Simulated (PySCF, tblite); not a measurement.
# C3H10GeSSi: geometry, infrared bands and NMR shifts

Wanted: the infrared bands and NMR shifts of C3H10GeSSi (`C=C(C)[S][GeH2][SiH3]`), by calculation.

Computed with tblite 0.8.0 and PySCF 2.14.0, with density-fitted response routines of our own, on a single molecule in the gas phase. Atoms are numbered from 0 throughout.

## Step 1: The starting structure

16 atoms, charge 0, multiplicity 1; geometry from: force field or distance geometry start.

Bonds of the start (Å): C0–C1 1.35, C1–C2 1.51, C1–S3 1.79, S3–Ge4 2.23, Ge4–Si5 2.31, C0–H6 1.09, C0–H7 1.09, C2–H8 1.11, C2–H9 1.11, C2–H10 1.10, Ge4–H11 1.56, Ge4–H12 1.54, Si5–H13 1.46, Si5–H14 1.47, Si5–H15 1.46.

## Step 2: Geometry optimisation with GFN2-xTB

The job: settings as JSON, then the geometry in Å.

```
{"job": {"kind": "relax", "xc": "GFN2-xTB", "basis": "xTB"}, "charge": 0, "multiplicity": 1}
C      2.174900     1.111800    -0.359800
C      0.905800     1.173500     0.087800
C      0.626000     0.906900     1.548900
S     -0.428100     1.602000    -1.033000
Ge    -0.787800    -0.525500    -1.593800
Si    -1.924300    -1.623500     0.087900
H      2.382700     1.314400    -1.408100
H      2.995800     0.874700     0.309800
H     -0.466300     1.002600     1.744900
H      1.154300     1.644000     2.182300
H      0.936600    -0.118200     1.816200
H     -1.655000    -0.561700    -2.885400
H      0.559700    -1.231100    -1.863700
H     -3.142400    -0.882200     0.413100
H     -1.069900    -1.700400     1.286500
H     -2.269700    -2.978300    -0.344900
```

Command:

```bash
> OMP_NUM_THREADS=1 python probes_run.py task.json out
```

This one command runs all jobs of the session in turn.

Standard output:

```text
step      E/eV     max force
  0    -501.07238    1.684
  1    -501.12720    1.021
  2    -501.15828    0.385
  3    -501.17534    0.342
  4    -501.18898    0.306
  5    -501.20790    0.361
  6    -501.22207    0.475
  7    -501.23488    0.349
  8    -501.24152    0.176
  9    -501.24571    0.135
 10    -501.24909    0.224
 11    -501.25246    0.244
 12    -501.25543    0.171
 13    -501.25760    0.123
 14    -501.25922    0.096
 15    -501.26066    0.114
 16    -501.26167    0.091
 17    -501.26225    0.067
 18    -501.26271    0.048
 19    -501.26331    0.071
 20    -501.26414    0.096
 21    -501.26513    0.096
 22    -501.26610    0.066
 23    -501.26702    0.087
 24    -501.26800    0.090
 25    -501.26897    0.088
 26    -501.26970    0.071
 27    -501.27018    0.047
 28    -501.27063    0.063
 29    -501.27124    0.084
 30    -501.27210    0.100
 31    -501.27307    0.087
 32    -501.27388    0.068
 33    -501.27451    0.064
 34    -501.27512    0.095
 35    -501.27574    0.107
 36    -501.27627    0.077
 37    -501.27665    0.053
 38    -501.27692    0.042
 39    -501.27715    0.050
 40    -501.27734    0.036
 41    -501.27746    0.024
 42    -501.27753    0.020
 43    -501.27760    0.029
 44    -501.27768    0.034
 45    -501.27776    0.023
 46    -501.27780    0.015
 47    -501.27783    0.016
 48    -501.27787    0.020
 49    -501.27792    0.029
 50    -501.27801    0.033
 51    -501.27813    0.031
 52    -501.27825    0.038
 53    -501.27835    0.036
 54    -501.27844    0.035
 55    -501.27855    0.037
 56    -501.27870    0.031
 57    -501.27888    0.040
 58    -501.27909    0.053
 59    -501.27932    0.050
 60    -501.27957    0.057
 61    -501.27977    0.043
 62    -501.27991    0.027
 63    -501.28003    0.024
 64    -501.28016    0.030
 65    -501.28034    0.043
 66    -501.28057    0.045
 67    -501.28079    0.038
 68    -501.28098    0.039
 69    -501.28118    0.035
 70    -501.28144    0.044
 71    -501.28180    0.047
 72    -501.28219    0.036
 73    -501.28253    0.038
 74    -501.28285    0.042
 75    -501.28332    0.060
 76    -501.28405    0.075
 77    -501.28365    0.113
 78    -501.28548    0.067
 79    -501.28591    0.046
 80    -501.28642    0.050
 81    -501.28659    0.049
 82    -501.28744    0.042
 83    -501.28789    0.051
 84    -501.28838    0.060
 85    -501.28876    0.055
 86    -501.28912    0.034
 87    -501.28936    0.032
 88    -501.28950    0.031
 89    -501.28961    0.030
 90    -501.28973    0.028
 91    -501.28987    0.035
 92    -501.29015    0.049
 93    -501.29036    0.057
 94    -501.29068    0.044
 95    -501.29089    0.033
 96    -501.29102    0.028
 97    -501.29113    0.032
 98    -501.29127    0.040
 99    -501.29144    0.033
100    -501.29158    0.025
101    -501.29167    0.022
102    -501.29172    0.022
103    -501.29178    0.018
104    -501.29185    0.018
105    -501.29190    0.021
106    -501.29196    0.017
107    -501.29201    0.021
108    -501.29207    0.020
109    -501.29216    0.033
110    -501.29228    0.037
111    -501.29243    0.031
112    -501.29259    0.036
113    -501.29276    0.037
114    -501.29297    0.043
115    -501.29323    0.058
116    -501.29356    0.051
117    -501.29388    0.041
118    -501.29413    0.044
119    -501.29440    0.046
120    -501.29484    0.067
121    -501.29591    0.131
122    -501.29764    0.190
123    -501.30046    0.251
124    -501.30432    0.251
125    -501.30411    0.303
126    -501.31138    0.163
127    -501.31240    0.114
128    -501.31577    0.126
129    -501.32025    0.149
130    -501.32390    0.136
131    -501.32418    0.160
132    -501.32394    0.309
133    -501.32737    0.089
134    -501.32840    0.077
135    -501.33079    0.116
136    -501.33351    0.223
137    -501.33626    0.115
138    -501.33816    0.100
139    -501.33949    0.126
140    -501.34065    0.113
141    -501.34123    0.082
142    -501.34165    0.044
143    -501.34179    0.091
144    -501.34214    0.043
145    -501.34242    0.040
146    -501.34271    0.034
147    -501.34290    0.026
148    -501.34310    0.023
149    -501.34330    0.027
150    -501.34347    0.033
151    -501.34360    0.031
152    -501.34372    0.028
153    -501.34383    0.029
154    -501.34394    0.029
155    -501.34403    0.016
156    -501.34410    0.016
157    -501.34415    0.019
158    -501.34420    0.019
159    -501.34427    0.020
160    -501.34434    0.015
161    -501.34440    0.017
162    -501.34445    0.018
163    -501.34449    0.017
164    -501.34454    0.016
165    -501.34460    0.017
166    -501.34466    0.019
167    -501.34474    0.023
168    -501.34483    0.021
169    -501.34494    0.026
170    -501.34510    0.032
171    -501.34530    0.043
172    -501.34555    0.049
173    -501.34580    0.048
174    -501.34604    0.037
175    -501.34631    0.049
176    -501.34671    0.086
177    -501.34728    0.115
178    -501.34795    0.121
179    -501.34859    0.097
180    -501.34950    0.063
181    -501.35006    0.060
182    -501.35056    0.050
183    -501.35084    0.044
184    -501.35114    0.029
185    -501.35133    0.026
186    -501.35147    0.028
187    -501.35157    0.020
188    -501.35163    0.018
189    -501.35169    0.015
190    -501.35173    0.016
191    -501.35179    0.017
192    -501.35185    0.017
193    -501.35191    0.015
194    -501.35197    0.016
195    -501.35201    0.016
196    -501.35205    0.013
197    -501.35212    0.015
198    -501.35221    0.019
199    -501.35235    0.025
200    -501.35253    0.032
201    -501.35274    0.039
202    -501.35292    0.027
203    -501.35306    0.048
204    -501.35326    0.034
205    -501.35360    0.044
206    -501.35419    0.067
207    -501.35505    0.090
208    -501.35565    0.202
209    -501.35652    0.112
210    -501.35693    0.144
211    -501.35815    0.069
212    -501.35894    0.087
213    -501.36020    0.100
214    -501.36209    0.120
215    -501.36382    0.216
216    -501.36432    0.156
217    -501.36793    0.128
218    -501.36928    0.199
219    -501.37138    0.192
220    -501.36874    0.341
221    -501.37418    0.132
222    -501.37543    0.366
223    -501.37814    0.153
224    -501.37967    0.232
225    -501.38235    0.158
226    -501.38599    0.151
227    -501.38728    0.220
228    -501.38889    0.119
229    -501.38990    0.106
230    -501.38678    0.284
231    -501.39145    0.054
232    -501.39189    0.046
233    -501.39247    0.042
234    -501.39291    0.040
235    -501.39319    0.045
236    -501.39351    0.055
237    -501.39378    0.050
238    -501.39405    0.067
239    -501.39441    0.055
240    -501.39484    0.043
241    -501.39507    0.035
242    -501.39522    0.035
243    -501.39547    0.033
244    -501.39557    0.054
245    -501.39585    0.034
246    -501.39612    0.033
247    -501.39656    0.037
248    -501.39681    0.049
249    -501.39707    0.049
250    -501.39748    0.051
251    -501.39782    0.049
252    -501.39817    0.049
253    -501.39858    0.040
254    -501.39893    0.077
255    -501.39939    0.065
256    -501.39978    0.046
257    -501.40022    0.045
258    -501.40056    0.041
259    -501.40080    0.040
260    -501.40090    0.091
261    -501.40130    0.047
262    -501.40152    0.029
263    -501.40180    0.026
264    -501.40194    0.029
265    -501.40211    0.031
266    -501.40223    0.026
267    -501.40232    0.030
268    -501.40237    0.023
269    -501.40242    0.023
270    -501.40246    0.022
271    -501.40255    0.026
272    -501.40265    0.034
273    -501.40280    0.044
274    -501.40298    0.054
275    -501.40322    0.057
276    -501.40348    0.047
277    -501.40377    0.043
278    -501.40401    0.057
279    -501.40425    0.039
280    -501.40445    0.026
281    -501.40464    0.022
282    -501.40473    0.027
283    -501.40485    0.020
284    -501.40492    0.022
285    -501.40497    0.012
286    -501.40500    0.012
287    -501.40503    0.012
288    -501.40506    0.011
289    -501.40509    0.013
290    -501.40512    0.011
291    -501.40515    0.011
292    -501.40518    0.009
```

The steps of the relaxation: (not every step is listed)

| step | energy from step 0 (eV) | largest force (eV/Å) |
| --- | --- | --- |
| 0 | 0.0000 | 1.6842 |
| 1 | -0.0548 | 1.0208 |
| 2 | -0.0859 | 0.3847 |
| 3 | -0.1030 | 0.3418 |
| 4 | -0.1166 | 0.3061 |
| 5 | -0.1355 | 0.3610 |
| 6 | -0.1497 | 0.4753 |
| 7 | -0.1625 | 0.3493 |
| 8 | -0.1691 | 0.1764 |
| 35 | -0.2034 | 0.1069 |
| 62 | -0.2075 | 0.0274 |
| 89 | -0.2172 | 0.0299 |
| 116 | -0.2212 | 0.0506 |
| 143 | -0.2694 | 0.0910 |
| 170 | -0.2727 | 0.0324 |
| 197 | -0.2797 | 0.0150 |
| 224 | -0.3073 | 0.2320 |
| 251 | -0.3254 | 0.0494 |
| 278 | -0.3316 | 0.0574 |
| 287 | -0.3327 | 0.0119 |
| 288 | -0.3327 | 0.0107 |
| 289 | -0.3327 | 0.0128 |
| 290 | -0.3327 | 0.0108 |
| 291 | -0.3328 | 0.0112 |
| 292 | -0.3328 | 0.0093 |

Close pairs (by a distance rule), those that changed most:

| bond | before (Å) | after (Å) | change (Å) |
| --- | --- | --- | --- |
| Ge4–Si5 | 2.308 | 2.361 | +0.053 |
| Ge4–H11 | 1.556 | 1.519 | -0.038 |
| C2–H8 | 1.114 | 1.089 | -0.024 |
| C0–C1 | 1.347 | 1.325 | -0.022 |
| C1–C2 | 1.511 | 1.494 | -0.017 |
| C2–H9 | 1.106 | 1.089 | -0.017 |
| C2–H10 | 1.104 | 1.087 | -0.017 |
| C1–S3 | 1.794 | 1.777 | -0.017 |

The final coordinates are the input of the step that follows.

## Step 3: Vibrational analysis with GFN2-xTB

The job: settings as JSON, then the geometry in Å.

```
{"job": {"kind": "ir", "xc": "GFN2-xTB", "basis": "xTB"}, "charge": 0, "multiplicity": 1}
C      1.499385     0.054079     0.321373
C      0.692129     1.100670     0.412890
C      0.674238     2.038124     1.575922
S     -0.472584     1.556593    -0.850040
Ge    -0.916125    -0.402248    -1.820397
Si    -1.262640    -2.166133    -0.289775
H      1.533234    -0.583155    -0.549285
H      2.192832    -0.176431     1.112957
H     -0.300700     2.014361     2.061402
H      0.843934     3.056473     1.229495
H      1.441746     1.772573     2.298494
H     -2.088551    -0.007408    -2.701148
H      0.171806    -0.643293    -2.869043
H     -1.336840    -1.648911     1.075540
H     -0.161131    -3.121966    -0.393248
H     -2.518333    -2.834383    -0.626548
```

Standard output:

```text
mode    cm-1     km/mol
  1      31.5      0.83
  2      66.1      0.48
  3      75.8      0.13
  4      92.8      2.31
  5     122.8      0.63
  6     146.4      3.08
  7     273.4     12.04
  8     321.1     36.36
  9     346.6      6.52
 10     393.7      1.70
 11     406.5     12.31
 12     436.6      1.74
 13     470.9     23.20
 14     477.2      6.04
 15     595.8      2.77
 16     615.8    441.72
 17     655.6    141.27
 18     669.4     36.65
 19     767.3    336.81
 20     772.3    301.18
 21     776.0    137.85
 22     833.5     34.03
 23     881.9    166.20
 24     943.6      0.68
 25    1005.5      2.49
 26    1037.8      2.35
 27    1168.4     55.10
 28    1387.8      9.08
 29    1405.5      6.59
 30    1462.1      8.03
 31    1476.0      6.20
 32    1678.8     48.68
 33    1769.5    429.26
 34    1884.5    452.59
 35    2262.9     93.03
 36    2272.0    318.11
 37    2273.3    326.43
 38    3007.4     14.16
 39    3023.9      8.51
 40    3037.8     23.56
 41    3064.7     26.93
 42    3106.6     38.80
```

Which atoms move in the most intense modes:

| cm⁻¹ | km/mol | atoms |
| --- | --- | --- |
| 616 | 441.7 | H12 48 %, H11 21 % |
| 767 | 336.8 | H14 40 %, H13 39 % |
| 772 | 301.2 | H14 45 %, H15 37 % |
| 882 | 166.2 | H12 46 %, H11 45 % |
| 1770 | 429.3 | H12 89 %, H11 10 % |
| 1884 | 452.6 | H11 89 % |
| 2272 | 318.1 | H15 46 %, H14 37 %, H13 12 % |
| 2273 | 326.4 | H13 63 %, H15 30 % |

## Step 4: Shielding tensors: PBE0/pcSseg-1

Settings changed since step 3:

```diff
@@ -1,2 +1,2 @@
-{"job": {"kind": "ir", "xc": "GFN2-xTB", "basis": "xTB"}, "charge": 0, "multiplicity": 1}
+{"job": {"kind": "nmr", "xc": "PBE0", "basis": "pcSseg-1"}, "charge": 0, "multiplicity": 1}
 C      1.499385     0.054079     0.321373
```

Level: GIAO PBE0/pcSseg-1 NMR shielding, non-relativistic, gas phase.

Standard output:

```text
coarse grid: 60408 points
cycle   1  E = -2884.0081692012  dE = -2.686e-01  |g| = 9.057e-01  |ddm| = 3.750e+00
cycle   2  E = -2883.9810462510  dE =  2.712e-02  |g| = 9.342e-01  |ddm| = 1.092e+00
cycle   3  E = -2884.0788242224  dE = -9.778e-02  |g| = 9.139e-02  |ddm| = 7.223e-01
cycle   4  E = -2884.0802653095  dE = -1.441e-03  |g| = 2.225e-02  |ddm| = 1.275e-01
cycle   5  E = -2884.0804219678  dE = -1.567e-04  |g| = 4.120e-03  |ddm| = 3.478e-02
cycle   6  E = -2884.0804250772  dE = -3.109e-06  |g| = 2.022e-03  |ddm| = 4.497e-03
final grid: 124056 points
cycle   7  E = -2884.0804390700  dE =  1.588e-06  |g| = 3.289e-03  |ddm| = 4.665e-03
cycle   8  E = -2884.0804336252  dE =  5.445e-06  |g| = 5.690e-03  |ddm| = 7.541e-03
cycle   9  E = -2884.0804417135  dE = -8.088e-06  |g| = 3.624e-04  |ddm| = 4.880e-03
cycle  10  E = -2884.0804417508  dE = -3.735e-08  |g| = 5.161e-05  |ddm| = 4.856e-04
cycle  11  E = -2884.0804417513  dE = -4.979e-10  |g| = 5.136e-06  |ddm| = 5.949e-05
converged SCF energy = -2884.0804417513

GIAO shielding tensors (ppm)
atom      isotropic    diamagn.    paramagn.     s11        s22        s33       span
  0 C       69.187     256.810    -187.623    -29.270     94.516    142.316    171.586
  1 C       29.837     263.810    -233.973    -80.189     26.093    143.607    223.796
  2 C      157.033     245.548     -88.515    137.495    144.503    189.100     51.605
  3 S      565.553    1059.578    -494.025    386.441    457.030    853.188    466.747
  4 Ge    1522.022    2759.319   -1237.298   1366.044   1509.723   1690.298    324.254
  5 Si     454.611     880.066    -425.455    436.412    460.008    467.414     31.002
  6 H       26.970      34.003      -7.033     23.240     25.751     31.920      8.679
  7 H       26.315      32.454      -6.139     23.357     25.422     30.166      6.808
  8 H       29.571      29.207       0.364     25.388     28.607     34.716      9.328
  9 H       29.536      27.860       1.676     25.199     28.086     35.323     10.124
 10 H       29.664      29.142       0.523     25.244     27.812     35.937     10.693
 11 H       27.094      29.748      -2.654     20.067     22.127     39.090     19.023
 12 H       26.682      30.117      -3.435     19.631     21.822     38.593     18.961
 13 H       28.078      29.182      -1.105     23.429     27.794     33.010      9.581
 14 H       27.915      28.842      -0.927     24.155     25.649     33.941      9.785
 15 H       28.066      28.377      -0.310     24.069     25.459     34.671     10.602
```

Wall time 38 s (1 thread of Arm Neoverse V1, shared host); peak memory 0.99 GiB.

Shifts follow as δ = σ(reference) − σ, with reference shieldings (ppm) from runs at the same level and on the same kind of geometry: 1H TMS 31.72, 13C TMS 186.9, 29Si TMS 349.2, 33S CS2 504, 73Ge GeMe4 1331. The references are single molecules in the gas phase. Atoms listed in one row are averaged.

| atoms | environment | σ (ppm) | δ (ppm) |
| --- | --- | --- | --- |
| C1 | fully substituted alkene carbon | 29.8 | 157.1 |
| C0 | terminal =CH2 carbon | 69.2 | 117.7 |
| C2 | allylic methyl carbon | 157.0 | 29.9 |
| H7 | hydrogen on a terminal =CH2 carbon | 26.31 | 5.40 |
| H11, H12 | hydrogen on a germanium bonded to S, Si | 26.89 | 4.83 |
| H6 | hydrogen on a terminal =CH2 carbon | 26.97 | 4.75 |
| H13, H14, H15 | hydrogen on a silicon bonded to Ge | 28.02 | 3.70 |
| H8, H9, H10 | hydrogen on an allylic methyl carbon | 29.59 | 2.13 |
| S3 | sulfur bonded to C, Ge | 566 | -62 |
| Ge4 | germanium bonded to S, Si, 2 H | 1522 | -191 |
| Si5 | silicon bonded to Ge, 3 H | 454.6 | -105.5 |

The run also stored atomic charges by several schemes (e):

| atoms | Mulliken | IAO | Hirshfeld | ESP fit |
| --- | --- | --- | --- | --- |
| C0 | -0.08 | -0.36 | -0.13 | -0.63 |
| C1 | -0.49 | -0.06 | 0.00 | 0.31 |
| C2 | -0.14 | -0.42 | -0.12 | -0.49 |
| S3 | -0.10 | -0.11 | -0.08 | -0.26 |
| Ge4 | -0.14 | 0.28 | 0.22 | 0.14 |
| Si5 | 0.39 | 0.32 | 0.23 | 0.20 |

Mayer bond orders: C0–C1 1.86, C1–C2 1.04, C1–S3 1.05, S3–Ge4 0.96, Ge4–Si5 0.86.

## Step 5: What came out

| quantity | value |
| --- | --- |
| strongest single infrared mode (GFN2-xTB) | 1884 cm⁻¹, 453 km/mol |
| zero-point energy (GFN2-xTB) | 67.9 kcal/mol |
| 13C shifts against TMS (PBE0/pcSseg-1) | 157.1, 117.7, 29.9 ppm |
| 1H shifts against TMS (PBE0/pcSseg-1, means over atoms taken as alike) | 5.40, 4.83, 4.75, 3.70, 2.13 ppm |
| 33S shifts against CS2 (PBE0/pcSseg-1) | -62 ppm |
| 73Ge shifts against GeMe4 (PBE0/pcSseg-1) | -191 ppm |
| 29Si shifts against TMS (PBE0/pcSseg-1) | -105.5 ppm |

What this shows: Over 292 steps the energy fell by 0.333 eV; of the close pairs, Ge4–Si5 changed most, 2.308 to 2.361 Å. No mode is imaginary among the 42: a minimum at this level. The strongest single mode, at 1884 cm⁻¹, moves mainly H11. Unscaled tight-binding wavenumbers are off by several per cent, some by more. Its intensities can rank the bands wrongly. The most deshielded carbon is C1 (fully substituted alkene carbon), at 157.1 ppm: an sp2 carbon of a C=C bond. At PBE0/pcSseg-1: The widest tensor belongs to S3: span 467 ppm, with a paramagnetic part of -494 ppm. Spin-orbit coupling is left out, which matters for shieldings and couplings at and beside the heavy atoms.
